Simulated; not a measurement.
# GaPtC4N4: one candidate of a structure search, part 2 of 4

Where does this trial cell of GaPtC4N4 go when cell and atoms are let free?

DFT PBE, scalar-relativistic, plane waves, PAW.

### 4 A loose first relaxation

The input, input.yaml:

```yaml
crystal:
  lattice:
    - [7.17501251, 0.0, 0.0]
    - [0.0, 7.17501251, 0.0]
    - [0.0, 0.0, 3.74963793]
  atoms:
    - { symbol: Ga, position: [0.0, 0.0, 0.0] }
    - { symbol: Pt, position: [0.5, 0.5, 0.0] }
    - { symbol: C, position: [0.18685326, 0.81314674, 0.0] }
    - { symbol: C, position: [0.81314674, 0.18685326, 0.0] }
    - { symbol: C, position: [0.18685326, 0.18685326, 0.0] }
    - { symbol: C, position: [0.81314674, 0.81314674, 0.0] }
    - { symbol: "N", position: [0.30215827, 0.69784173, 0.0] }
    - { symbol: "N", position: [0.69784173, 0.30215827, 0.0] }
    - { symbol: "N", position: [0.30215827, 0.30215827, 0.0] }
    - { symbol: "N", position: [0.69784173, 0.69784173, 0.0] }
basis:
  ecutwfc: 420
kpoints:
  mp_grid: { grid: [4, 4, 4] }
hamiltonian:
  xc: pbe
scf:
  occupations: { method: gaussian, width: 0.1 }
  lower_state_search: "off"
output:
  forces: true
  stress: true
  eigenvalues: true
relax:
  adjacent_minimum: "off"
  f_tol: 0.04
  max_steps: 70
  cell: { stress_tol: 0.4 }
```

The run is started by

```sh
$ dft run input.yaml --threads 1 --pin off --max-ram 2560MiB --backend cpu --events-out ev --progress --plain --runs-dir out
```

Log:

```text
Warning: RAYON_NUM_THREADS=1 ignored (pool sized by the plan → 1); use --threads N
Engine: dft, aarch64-unknown-linux-gnu
Pseudopotentials: kind: paw
Pseudopotential: Ga, paw, valence charge 13, recommended cutoff 420 eV (normal), Ga.paw
Pseudopotential: Pt, paw, valence charge 18, recommended cutoff 420 eV (normal), Pt.paw
Pseudopotential: C, paw, valence charge 4, recommended cutoff 420 eV (normal), C.paw
Pseudopotential: N, paw, valence charge 5, recommended cutoff 420 eV (normal), N.paw
Functional definition: PBE
  parameter kappa = 0.804
  parameter beta = 0.06672455060314922
  exchange = pbe_x(kappa = kappa, mu = beta*pi^2/3)
  correlation = pbe_c(beta = beta)
Crystal: 10 atoms, lattice volume = 193.034 Å³
Basis set: ecut = 420 eV, 3785 PW (Γ), exchange–correlation on 96×96×54 points (8 copies of the dense FFT grid, shifted against one another)
Bands: 44, of which v1, the nominal top of the filled ones, is band 34 counted from 1 (33 counted from 0)
Symmetry: 16 space group operations
Space group: P4/mmm (ITA 123), of the structure as read, at distance tolerance 5.8e-5 Å
k-points: 18 of 64
Non-local potential: Ga, projectors of the file, l = 0: 2, l = 1: 2, l = 2: 3, l = 3: 1
Non-local potential: Pt, projectors of the file, l = 0: 3, l = 1: 2, l = 2: 2, l = 3: 1
Non-local potential: C, projectors of the file, l = 0: 2, l = 1: 2, l = 2: 1
Non-local potential: N, projectors of the file, l = 0: 2, l = 1: 2, l = 2: 1
PAW form: soft (Blöchl's): semilocal exchange-correlation on the pseudo side does not see the compensation charge
PAW one-centre angular grid: Ga, 590 points (default); XC on 64 Gauss nodes
PAW one-centre angular grid: Pt, 590 points (default); XC on 64 Gauss nodes
PAW one-centre angular grid: C, 110 points (default); XC on 64 Gauss nodes
PAW one-centre angular grid: N, 110 points (default); XC on 64 Gauss nodes
Initial density: superposition of atomic densities (neutral atoms: chi_scale 0, normalization atom), corrected by the library's trained network
Initial wavefunctions: pseudopotential atomic-orbital guess
Functional: x = pbe(κ = 0.804, μ = 0.2195149727645171), c = pbe(β = 0.06672455060314922)
SCF iter   1: F=—  HF=-18839.815122 eV  |F-HF|=—  |Δ(HF+E_count)|=         —  Δρ=8.03e-3  dr2=3.95e-1  ethr=1.77e-3  ⟨swp⟩=5.8  Hψ=3379  notcnv=0
preconditioner: auto → LDOS  [metal: Δε(μ)=0.104 eV  Ē_g=12.620 eV  σ=0.100 eV  W_gap=0.44  n_scr=38 (ndim 8)  ℏωp=20.5 eV  f_vac=0.282  D(μ)=2.60/eV (n_scr^D=8)  β→1.0]
SCF iter   2: F=—  HF=-18839.768727 eV  |F-HF|=—  |Δ(HF+E_count)|=   4.64e-2  Δρ=5.74e-3  dr2=6.44e-2  ethr=5.90e-4  ⟨swp⟩=2.9  Hψ=1532  notcnv=0  defer=59
SCF iter   3: F=—  HF=-18839.768066 eV  |F-HF|=—  |Δ(HF+E_count)|=   6.61e-4  Δρ=4.79e-3  dr2=9.47e-2  ethr=9.61e-5  ⟨swp⟩=2.0  Hψ=1384  notcnv=0  defer=59
SCF iter   4: F=—  HF=-18839.748949 eV  |F-HF|=—  |Δ(HF+E_count)|=   1.91e-2  Δρ=1.50e-3  dr2=1.18e-2  ethr=9.61e-5  ⟨swp⟩=2.0  Hψ=1410  notcnv=0  defer=59
SCF iter   5: F=—  HF=-18839.747003 eV  |F-HF|=—  |Δ(HF+E_count)|=   1.95e-3  Δρ=6.66e-4  dr2=1.24e-3  ethr=1.76e-5  ⟨swp⟩=2.1  Hψ=1147  notcnv=0  defer=59
SCF iter   6: F=—  HF=-18839.746829 eV  |F-HF|=—  |Δ(HF+E_count)|=   1.74e-4  Δρ=2.80e-4  dr2=1.60e-4  ethr=1.84e-6  ⟨swp⟩=2.0  Hψ=1194  notcnv=0  defer=59
SCF iter   7: F=—  HF=-18839.746828 eV  |F-HF|=—  |Δ(HF+E_count)|=   1.54e-6  Δρ=8.75e-5  dr2=1.69e-5  ethr=2.38e-7  ⟨swp⟩=2.0  Hψ=1193  notcnv=0  defer=59
SCF iter   8: F=—  HF=-18839.747164 eV  |F-HF|=—  |Δ(HF+E_count)|=   3.36e-4  Δρ=3.21e-5  dr2=1.36e-6  ethr=2.52e-8  ⟨swp⟩=2.0  Hψ=1263  notcnv=0  defer=59
SCF iter   9: F=-18839.747166 eV  HF=-18839.747166 eV  |F-HF|=1.63e-7  |Δ(HF+E_count)|=   1.72e-6  Δρ=7.42e-6  dr2=7.88e-8  ethr=1.49e-10  ⟨swp⟩=9.0  Hψ=3949  notcnv=0
SCF 1 converged in 9 iterations: F = -18839.747166 eV  dr2 = 7.88e-8
relax step   1: F+E_penalty+E_count = -18839.74716573 eV  Δ(F+E_penalty+E_count) = +0.000e0 eV  max|allowed force component| = 1.858e0 eV/Å  Δτ_max = 0.0000 Å  P = +2.334 GPa  Ω = 193.034 Å³  (9 SCF iters, dr2 threshold 1.00e-7 eV, accepted)
Crystal: 10 atoms, lattice volume = 190.342 Å³
Basis set: ecut = 420 eV, 3693 PW (Γ), exchange–correlation on 96×96×54 points (8 copies of the dense FFT grid, shifted against one another)
Initial density: handed on by an earlier stage of this run
Initial wavefunctions: those handed on with the density
iter 1 solved again at ethr=6.99e-4 eV; its pass at ethr=3.10e-3 eV (dr2=4.68e-1 eV) is discarded
SCF iter   1: F=—  HF=-18840.497858 eV  |F-HF|=—  |Δ(HF+E_count)|=         —  Δρ=2.03e-2  dr2=4.93e-1  ethr=6.99e-4  ⟨swp⟩=1.0  Hψ=3912  notcnv=0
preconditioner: auto → LDOS  [metal: Δε(μ)=0.104 eV  Ē_g=12.649 eV  σ=0.100 eV  W_gap=0.44  n_scr=38 (ndim 8)  ℏωp=20.7 eV  f_vac=0.263  D(μ)=2.59/eV (n_scr^D=8)  β→1.0]
SCF iter   2: F=—  HF=-18840.498263 eV  |F-HF|=—  |Δ(HF+E_count)|=   4.04e-4  Δρ=1.64e-2  dr2=5.83e-1  ethr=6.99e-4  ⟨swp⟩=3.0  Hψ=1534  notcnv=0
SCF iter   3: F=—  HF=-18840.403597 eV  |F-HF|=—  |Δ(HF+E_count)|=   9.47e-2  Δρ=2.95e-3  dr2=2.13e-2  ethr=6.99e-4  ⟨swp⟩=2.0  Hψ=1595  notcnv=0  defer=61
SCF iter   4: F=—  HF=-18840.400680 eV  |F-HF|=—  |Δ(HF+E_count)|=   2.92e-3  Δρ=5.24e-4  dr2=6.94e-4  ethr=3.18e-5  ⟨swp⟩=2.3  Hψ=1095  notcnv=0  defer=61
SCF iter   5: F=—  HF=-18840.400518 eV  |F-HF|=—  |Δ(HF+E_count)|=   1.63e-4  Δρ=2.19e-4  dr2=1.93e-4  ethr=1.04e-6  ⟨swp⟩=2.0  Hψ=1091  notcnv=0  defer=61
SCF iter   6: F=—  HF=-18840.400518 eV  |F-HF|=—  |Δ(HF+E_count)|=   4.18e-7  Δρ=1.22e-4  dr2=8.27e-5  ethr=2.88e-7  ⟨swp⟩=2.0  Hψ=1095  notcnv=0  defer=61
SCF iter   7: F=—  HF=-18840.400505 eV  |F-HF|=—  |Δ(HF+E_count)|=   1.24e-5  Δρ=7.34e-5  dr2=1.66e-5  ethr=1.23e-7  ⟨swp⟩=2.0  Hψ=1171  notcnv=0  defer=61
SCF iter   8: F=—  HF=-18840.400500 eV  |F-HF|=—  |Δ(HF+E_count)|=   5.29e-6  Δρ=2.67e-5  dr2=2.97e-6  ethr=2.48e-8  ⟨swp⟩=2.0  Hψ=1166  notcnv=0  defer=61
SCF iter   9: F=-18840.400500 eV  HF=-18840.400500 eV  |F-HF|=6.93e-8  |Δ(HF+E_count)|=   3.79e-8  Δρ=7.42e-6  dr2=8.08e-8  ethr=1.49e-9  ⟨swp⟩=10.1  Hψ=3736  notcnv=0
SCF 2 converged in 9 iterations: F = -18840.400500 eV  dr2 = 8.08e-8
relax step   2: F+E_penalty+E_count = -18840.40050024 eV  Δ(F+E_penalty+E_count) = -6.533e-1 eV  max|allowed force component| = 6.744e-1 eV/Å  Δτ_max = 0.0692 Å  P = +1.665 GPa  Ω = 190.342 Å³  energy of the carried Pulay correction = +5.541e-3 eV  (9 SCF iters, dr2 threshold 1.00e-6 eV, accepted)
Crystal: 10 atoms, lattice volume = 190.325 Å³
Basis set: ecut = 420 eV, 3701 PW (Γ), exchange–correlation on 96×96×54 points (8 copies of the dense FFT grid, shifted against one another)
iter 1 solved again at ethr=1.27e-4 eV; its pass at ethr=3.10e-3 eV (dr2=8.48e-2 eV) is discarded
SCF iter   1: F=—  HF=-18840.520047 eV  |F-HF|=—  |Δ(HF+E_count)|=         —  Δρ=8.18e-3  dr2=9.39e-2  ethr=1.27e-4  ⟨swp⟩=1.6  Hψ=3793  notcnv=0
preconditioner: auto → LDOS  [metal: Δε(μ)=0.099 eV  Ē_g=12.609 eV  σ=0.100 eV  W_gap=0.42  n_scr=38 (ndim 8)  ℏωp=20.7 eV  f_vac=0.260  D(μ)=2.72/eV (n_scr^D=8)  β→1.0]
SCF iter   2: F=—  HF=-18840.522029 eV  |F-HF|=—  |Δ(HF+E_count)|=   1.98e-3  Δρ=6.99e-3  dr2=1.13e-1  ethr=1.27e-4  ⟨swp⟩=2.1  Hψ=1513  notcnv=0
SCF iter   3: F=—  HF=-18840.503625 eV  |F-HF|=—  |Δ(HF+E_count)|=   1.84e-2  Δρ=1.04e-3  dr2=2.56e-3  ethr=1.27e-4  ⟨swp⟩=2.0  Hψ=1440  notcnv=0  defer=19
SCF iter   4: F=—  HF=-18840.503350 eV  |F-HF|=—  |Δ(HF+E_count)|=   2.74e-4  Δρ=1.88e-4  dr2=8.57e-5  ethr=3.82e-6  ⟨swp⟩=2.5  Hψ=1199  notcnv=0  defer=19
SCF iter   5: F=—  HF=-18840.503127 eV  |F-HF|=—  |Δ(HF+E_count)|=   2.24e-4  Δρ=7.46e-5  dr2=2.23e-5  ethr=1.28e-7  ⟨swp⟩=2.0  Hψ=1094  notcnv=0  defer=19
SCF iter   6: F=—  HF=-18840.503126 eV  |F-HF|=—  |Δ(HF+E_count)|=   2.15e-7  Δρ=4.02e-5  dr2=9.29e-6  ethr=3.33e-8  ⟨swp⟩=2.0  Hψ=1120  notcnv=0  defer=19
SCF iter   7: F=—  HF=-18840.503125 eV  |F-HF|=—  |Δ(HF+E_count)|=   1.19e-6  Δρ=2.74e-5  dr2=2.34e-6  ethr=1.39e-8  ⟨swp⟩=2.0  Hψ=1167  notcnv=0  defer=19
SCF iter   8: F=-18840.503124 eV  HF=-18840.503124 eV  |F-HF|=2.92e-7  |Δ(HF+E_count)|=   7.75e-7  Δρ=1.07e-5  dr2=5.11e-7  ethr=1.49e-9  ⟨swp⟩=8.9  Hψ=3611  notcnv=0
SCF 3 converged in 8 iterations: F = -18840.503124 eV  dr2 = 5.11e-7
relax step   3: F+E_penalty+E_count = -18840.50312404 eV  Δ(F+E_penalty+E_count) = -1.026e-1 eV  max|allowed force component| = 1.653e-1 eV/Å  Δτ_max = 0.0301 Å  P = +0.501 GPa  Ω = 190.325 Å³  energy of the carried Pulay correction = +5.577e-3 eV  (8 SCF iters, dr2 threshold 1.00e-6 eV, accepted)
Crystal: 10 atoms, lattice volume = 190.095 Å³
Basis set: ecut = 420 eV, 3691 PW (Γ), exchange–correlation on 96×96×54 points (8 copies of the dense FFT grid, shifted against one another)
iter 1 solved again at ethr=1.50e-5 eV; its pass at ethr=3.10e-3 eV (dr2=1.01e-2 eV) is discarded
SCF iter   1: F=—  HF=-18840.506560 eV  |F-HF|=—  |Δ(HF+E_count)|=         —  Δρ=2.83e-3  dr2=1.09e-2  ethr=1.50e-5  ⟨swp⟩=2.0  Hψ=4039  notcnv=0
preconditioner: auto → LDOS  [metal: Δε(μ)=0.093 eV  Ē_g=12.639 eV  σ=0.100 eV  W_gap=0.41  n_scr=38 (ndim 8)  ℏωp=20.7 eV  f_vac=0.256  D(μ)=2.86/eV (n_scr^D=8)  β→1.0]
SCF iter   2: F=—  HF=-18840.504851 eV  |F-HF|=—  |Δ(HF+E_count)|=   1.71e-3  Δρ=1.69e-3  dr2=4.69e-3  ethr=1.50e-5  ⟨swp⟩=2.0  Hψ=1312  notcnv=0
SCF iter   3: F=—  HF=-18840.503905 eV  |F-HF|=—  |Δ(HF+E_count)|=   9.46e-4  Δρ=3.49e-4  dr2=3.12e-4  ethr=7.00e-6  ⟨swp⟩=2.0  Hψ=1298  notcnv=0
SCF iter   4: F=—  HF=-18840.503642 eV  |F-HF|=—  |Δ(HF+E_count)|=   2.63e-4  Δρ=6.27e-5  dr2=7.92e-6  ethr=4.66e-7  ⟨swp⟩=2.9  Hψ=1394  notcnv=0
SCF iter   5: F=—  HF=-18840.503641 eV  |F-HF|=—  |Δ(HF+E_count)|=   3.16e-7  Δρ=2.23e-5  dr2=2.11e-6  ethr=1.49e-9  ⟨swp⟩=7.3  Hψ=3889  notcnv=0
SCF iter   6: F=-18840.503641 eV  HF=-18840.503641 eV  |F-HF|=4.99e-7  |Δ(HF+E_count)|=   1.58e-8  Δρ=1.15e-5  dr2=6.51e-7  ethr=1.49e-9  ⟨swp⟩=5.5  Hψ=3119  notcnv=0
SCF 4 converged in 6 iterations: F = -18840.503641 eV  dr2 = 6.51e-7
relax step   4: F+E_penalty+E_count = -18840.50364079 eV  Δ(F+E_penalty+E_count) = -5.167e-4 eV  max|allowed force component| = 4.525e-1 eV/Å  Δτ_max = 0.0109 Å  P = +0.776 GPa  Ω = 190.095 Å³  energy of the carried Pulay correction = +6.054e-3 eV  (6 SCF iters, dr2 threshold 1.00e-6 eV, accepted)
Crystal: 10 atoms, lattice volume = 190.268 Å³
iter 1 solved again at ethr=4.54e-6 eV; its pass at ethr=3.10e-3 eV (dr2=3.04e-3 eV) is discarded
SCF iter   1: F=—  HF=-18840.511917 eV  |F-HF|=—  |Δ(HF+E_count)|=         —  Δρ=1.56e-3  dr2=3.48e-3  ethr=4.54e-6  ⟨swp⟩=2.3  Hψ=3182  notcnv=0
preconditioner: auto → LDOS  [metal: Δε(μ)=0.095 eV  Ē_g=12.585 eV  σ=0.100 eV  W_gap=0.41  n_scr=38 (ndim 8)  ℏωp=20.7 eV  f_vac=0.258  D(μ)=2.82/eV (n_scr^D=8)  β→1.0]
SCF iter   2: F=—  HF=-18840.511174 eV  |F-HF|=—  |Δ(HF+E_count)|=   7.43e-4  Δρ=8.47e-4  dr2=1.55e-3  ethr=4.54e-6  ⟨swp⟩=2.0  Hψ=1325  notcnv=0
SCF iter   3: F=—  HF=-18840.510669 eV  |F-HF|=—  |Δ(HF+E_count)|=   5.04e-4  Δρ=1.72e-4  dr2=6.50e-5  ethr=2.31e-6  ⟨swp⟩=2.0  Hψ=1321  notcnv=0
SCF iter   4: F=—  HF=-18840.510413 eV  |F-HF|=—  |Δ(HF+E_count)|=   2.56e-4  Δρ=3.41e-5  dr2=3.34e-6  ethr=9.69e-8  ⟨swp⟩=2.7  Hψ=1353  notcnv=0
SCF iter   5: F=-18840.510413 eV  HF=-18840.510413 eV  |F-HF|=4.07e-7  |Δ(HF+E_count)|=   9.11e-8  Δρ=1.03e-5  dr2=5.86e-7  ethr=1.49e-9  ⟨swp⟩=6.4  Hψ=3472  notcnv=0
SCF 5 converged in 5 iterations: F = -18840.510413 eV  dr2 = 5.86e-7
relax step   5: F+E_penalty+E_count = -18840.51041306 eV  Δ(F+E_penalty+E_count) = -6.772e-3 eV  max|allowed force component| = 9.969e-3 eV/Å  Δτ_max = 0.0026 Å  P = -0.009 GPa  Ω = 190.268 Å³  energy of the carried Pulay correction = +5.695e-3 eV  (5 SCF iters, dr2 threshold 1.00e-6 eV, accepted)
Basis set: ecut = 420 eV, 3691 PW (Γ), exchange–correlation on 100×100×48 points (8 copies of the dense FFT grid, shifted against one another)
Initial wavefunctions: pseudopotential atomic-orbital guess (no wavefunctions were taken with the density)
iter 1 solved again at ethr=1.37e-7 eV; its pass at ethr=3.10e-3 eV (dr2=9.17e-5 eV) is discarded
SCF iter   1: F=—  HF=-18840.507192 eV  |F-HF|=—  |Δ(HF+E_count)|=         —  Δρ=2.47e-4  dr2=8.96e-6  ethr=1.37e-7  ⟨swp⟩=3.3  Hψ=5512  notcnv=0
preconditioner: auto → LDOS  [metal: Δε(μ)=0.094 eV  Ē_g=12.588 eV  σ=0.100 eV  W_gap=0.41  n_scr=38 (ndim 8)  ℏωp=20.7 eV  f_vac=0.257  D(μ)=2.82/eV (n_scr^D=8)  β→1.0]
SCF iter   2: F=—  HF=-18840.508841 eV  |F-HF|=—  |Δ(HF+E_count)|=   1.65e-3  Δρ=3.27e-5  dr2=2.02e-6  ethr=1.34e-8  ⟨swp⟩=2.9  Hψ=1560  notcnv=0
SCF iter   3: F=—  HF=-18840.508850 eV  |F-HF|=—  |Δ(HF+E_count)|=   9.45e-6  Δρ=2.14e-5  dr2=7.38e-7  ethr=3.01e-9  ⟨swp⟩=2.0  Hψ=1311  notcnv=0
SCF iter   4: F=—  HF=-18840.508851 eV  |F-HF|=—  |Δ(HF+E_count)|=   1.99e-7  Δρ=7.96e-6  dr2=1.23e-7  ethr=1.10e-9  ⟨swp⟩=2.0  Hψ=1214  notcnv=0
SCF iter   5: F=—  HF=-18840.508851 eV  |F-HF|=—  |Δ(HF+E_count)|=   3.19e-8  Δρ=2.42e-6  dr2=2.01e-8  ethr=1.84e-10  ⟨swp⟩=2.0  Hψ=1095  notcnv=0
SCF iter   6: F=—  HF=-18840.508851 eV  |F-HF|=—  |Δ(HF+E_count)|=  5.97e-10  Δρ=1.37e-6  dr2=8.92e-9  ethr=9.55e-12  ⟨swp⟩=4.8  Hψ=2719  notcnv=0
SCF iter   7: F=-18840.508851 eV  HF=-18840.508851 eV  |F-HF|=1.21e-9  |Δ(HF+E_count)|=  2.62e-10  Δρ=7.42e-7  dr2=2.32e-9  ethr=9.55e-12  ⟨swp⟩=4.0  Hψ=2330  notcnv=0
SCF 6 converged in 7 iterations: F = -18840.508851 eV  dr2 = 2.32e-9
relax step   6: F+E_penalty+E_count = -18840.50885063 eV  Δ(F+E_penalty+E_count) = +1.562e-3 eV  max|allowed force component| = 9.937e-3 eV/Å  Δτ_max = 0.0000 Å  P = -0.025 GPa  Ω = 190.268 Å³  stress off target by 1.56e-1 GPa  SCF on the basis re-selected at this cell (its energy is not comparable with the rows above)  (7 SCF iters)
basis re-selected at this cell: Δ(F+E_penalty+E_count) = +1.562e-3 eV, ΔP = -0.016 GPa vs the last step (what re-selecting the basis moved, of the pressure what is left beyond the Pulay correction that the steps carried, after the strain that the cell walked since its last selection, with what the two solves' SCF thresholds leave and, on support functions, any second-order correction that the steps lacked; it is no measure of the basis error at this ecutwfc). The dense FFT grid was sized anew with the basis: this SCF ran on 50×50×24 points, the steps before it on 48×48×27, so part of this shift can come from that change (see relax.cell in the input reference). This SCF's stress stands 1.56e-1 GPa from its target on what of the cell is left free (relax.cell.stress_tol is 4.00e-1 GPa) and its largest allowed force component is 9.94e-3 eV/Å (relax.f_tol is 4.00e-2 eV/Å): within both
SCF converged after 7 iterations
Free energy (F): -18840.508851 eV
Harris-Foulkes:  -18840.508851 eV  (|F-HF|=1.21e-9)
Internal energy: -18840.494744 eV  (E = F + TS)
E sigma→0 (E₀):  -18840.501797 eV
Entropy (-TS):   -0.014107 eV (-1.411 meV/atom)
Fermi energy:    3.569605 eV
--- Per-component energies (eV) ---
  E_band       = -846.331151
  E_kinetic    = 1607.622848
  E_local      = -8754.117771  (includes V_loc(G=0)·N_el)
  E_nonlocal   = 929.455853
  E_hartree    = 3532.551257
  E_xc         = -746.160120
  E_vxc        = -880.736364  (∫ρ·V_xc dr)
  E_paw        = -12355.481019  (= ΣΔE_a)
  E_vpaw       = -813.658338  (= ΣTr[D̂ρ^β])
  E_aug_tail   = 0.000429  (compensation charges beyond the density's cutoff)
  E_ewald      = -3054.366221
  E_smearing   = -0.014107  (= −TS)
  E_closure    = 0.000000  (closes the sum)
  Σ components = -18840.508851   (vs F -18840.508851, Δ=0.00e0)
--- Forces (eV/Å), atoms counted from 1 ---
  atom   1  Ga     0.00000000    -0.00000000     0.00000000
  atom   2  Pt     0.00000000    -0.00000000     0.00000000
  atom   3  C     -0.00148436     0.00148436     0.00000000
  atom   4  C      0.00148436    -0.00148436    -0.00000000
  atom   5  C     -0.00148436    -0.00148436     0.00000000
  atom   6  C      0.00148436     0.00148436    -0.00000000
  atom   7  N      0.00993749    -0.00993749     0.00000000
  atom   8  N     -0.00993749     0.00993749    -0.00000000
  atom   9  N      0.00993749     0.00993749     0.00000000
  atom  10  N     -0.00993749    -0.00993749    -0.00000000
  max |Σ_I F_I| component: 3.99e-17 eV/Å
--- Stress (GPa, compression-positive) ---
        0.040115       0.000000      -0.000000
        0.000000       0.040115       0.000000
       -0.000000       0.000000      -0.155584
  P = ⅓ Tr σ = -0.0251 GPa (-0.251 kbar)
--- Band table (eV; the first three rows and the last of 18) ---
  k-point 0: bands = ["-96.4538", "-51.0570", "-51.0570", "-49.8933", "-16.0085", "-15.7339", "-15.7177", "-15.7177", "-12.2204", "-12.1999", "-12.0353", "-12.0353", "-11.9395", "-8.0945", "-7.2864", "-6.1199", "-5.4902", "-5.4902", "-3.8080", "-2.8778", "-2.8778", "-2.1661", "-2.1661", "-1.6663", "-1.6663", "-1.6542", "-1.1887", "-1.0320", "-0.4756", "-0.3421", "-0.0041", "0.8338", "0.8338", "5.1294", "5.2226", "5.6907", "5.7986", "6.4848", "6.4848", "7.6156", "7.6156", "7.6754", "7.8092", "8.6120"]
  k-point 1: bands = ["-96.4537", "-51.0567", "-51.0567", "-49.8978", "-15.9660", "-15.7009", "-15.6810", "-15.6810", "-12.2042", "-12.1979", "-12.0442", "-12.0442", "-11.9384", "-7.9763", "-7.2652", "-5.9159", "-5.3987", "-5.3987", "-3.7406", "-2.8383", "-2.8383", "-2.4704", "-2.4704", "-2.2445", "-1.6059", "-1.6059", "-1.5760", "-0.9961", "-0.3465", "0.0603", "0.5076", "0.5810", "0.5810", "3.1798", "5.7402", "5.9336", "6.0507", "6.5790", "6.5790", "6.8307", "6.8307", "7.1933", "7.8649", "8.6459"]
  k-point 2: bands = ["-96.4536", "-51.0564", "-51.0564", "-49.9022", "-15.9229", "-15.6673", "-15.6436", "-15.6436", "-12.1959", "-12.1881", "-12.0531", "-12.0531", "-11.9373", "-7.8590", "-7.2435", "-5.6507", "-5.3031", "-5.3031", "-3.6713", "-2.9211", "-2.9211", "-2.7644", "-2.6171", "-2.6171", "-1.9050", "-1.5487", "-1.5487", "-0.9590", "-0.2475", "0.1284", "0.3295", "0.3295", "1.6940", "1.9035", "5.7804", "6.0921", "6.1828", "6.1828", "6.3713", "6.7289", "6.7289", "6.7629", "6.8620", "8.6806"]
  k-point 17: bands = ["-96.4536", "-51.0564", "-51.0564", "-49.9023", "-15.8743", "-15.7181", "-15.6453", "-15.6453", "-12.1989", "-12.1861", "-12.0531", "-12.0531", "-11.9372", "-7.6050", "-7.4919", "-5.6865", "-5.2317", "-5.2317", "-3.4950", "-2.9666", "-2.9666", "-2.9303", "-2.9303", "-2.4230", "-2.3420", "-1.5532", "-1.2676", "-1.2676", "-0.1573", "0.3305", "0.3305", "0.7261", "1.7585", "2.3698", "4.9120", "5.1538", "6.0934", "6.1920", "6.1920", "6.6652", "6.6652", "7.6552", "8.3934", "8.6204"]
--- Relaxed structure (5 steps of the walk, 5 accepted, 1 SCFs on fresh bases) ---
  F+E_penalty+E_count = -18840.50885063 eV   max|allowed force component| = 9.937e-3 eV/Å   (the final SCF, on the basis selected at the relaxed cell)
  cell:  # Å, volume = 190.2683 Å³
    - [7.289625715319663, 2.3466646636341883e-34, -2.0174311137369952e-33]
    - [1.7489072965791116e-34, 7.289625715319663, 1.4943934176376924e-34]
    - [-5.5448425188613126e-34, 7.809650831001299e-35, 3.5806022353180236]
  atoms:
    - { symbol: Ga, position: [6.044322130306455e-21, 2.1457343562588546e-19, -2.691451088364753e-34] }
    - { symbol: Pt, position: [0.5, 0.5, 1.6152707390434944e-34] }
    - { symbol: C, position: [0.19746718271007815, 0.8025328172899218, -3.350249696792695e-34] }
    - { symbol: C, position: [0.8025328172899218, 0.19746718271007815, -3.236764376907903e-34] }
    - { symbol: C, position: [0.19746718271007815, 0.19746718271007815, 3.09119756837606e-34] }
    - { symbol: C, position: [0.8025328172899218, 0.8025328172899218, 4.688268716466774e-34] }
    - { symbol: N, position: [0.31062719459316224, 0.6893728054068379, -4.019852848313281e-34] }
    - { symbol: N, position: [0.6893728054068379, 0.31062719459316224, -4.024366862261041e-34] }
    - { symbol: N, position: [0.31062719459316224, 0.31062719459316224, 2.9467439774551635e-34] }
    - { symbol: N, position: [0.6893728054068379, 0.6893728054068379, 4.981203871298182e-34] }
```

Wall time 66 s (1 thread of Arm Neoverse V1, shared host); peak memory 0.49 GiB.

Relaxation path:

```
step  energy from step 1 (eV/cell)  largest force component (eV/Å)  pressure (GPa)  volume (Å³)
   1                        0.0000                          1.8577            2.33       193.03
   2                       -0.6533                          0.6744            1.67       190.34
   3                       -0.7560                          0.1653            0.50       190.33
   4                       -0.7565                          0.4525            0.78       190.10
   5                       -0.7632                          0.0100           -0.01       190.27
   6                       -0.7617                          0.0099           -0.03       190.27
```

Step 1 is the start. Step 6 repeats the geometry before it on a plane-wave basis chosen anew for that cell, so its energy need not be comparable with the rows above.

|  | before | after | change |
| --- | --- | --- | --- |
| a (Å) | 7.175 | 7.290 | +1.6 % |
| b (Å) | 7.175 | 7.290 | +1.6 % |
| c (Å) | 3.750 | 3.581 | -4.5 % |
| volume (Å³/atom) | 19.30 | 19.03 | -1.4 % |
| shortest distance (Å) | 1.170 | 1.167 | -0.3 % |
| space group (0.01 Å) | P4/mmm | P4/mmm | same |

The run keeps the 16 symmetry operations of the start, so it could not have lowered the symmetry.

(Part 2 of 4 ends here.)
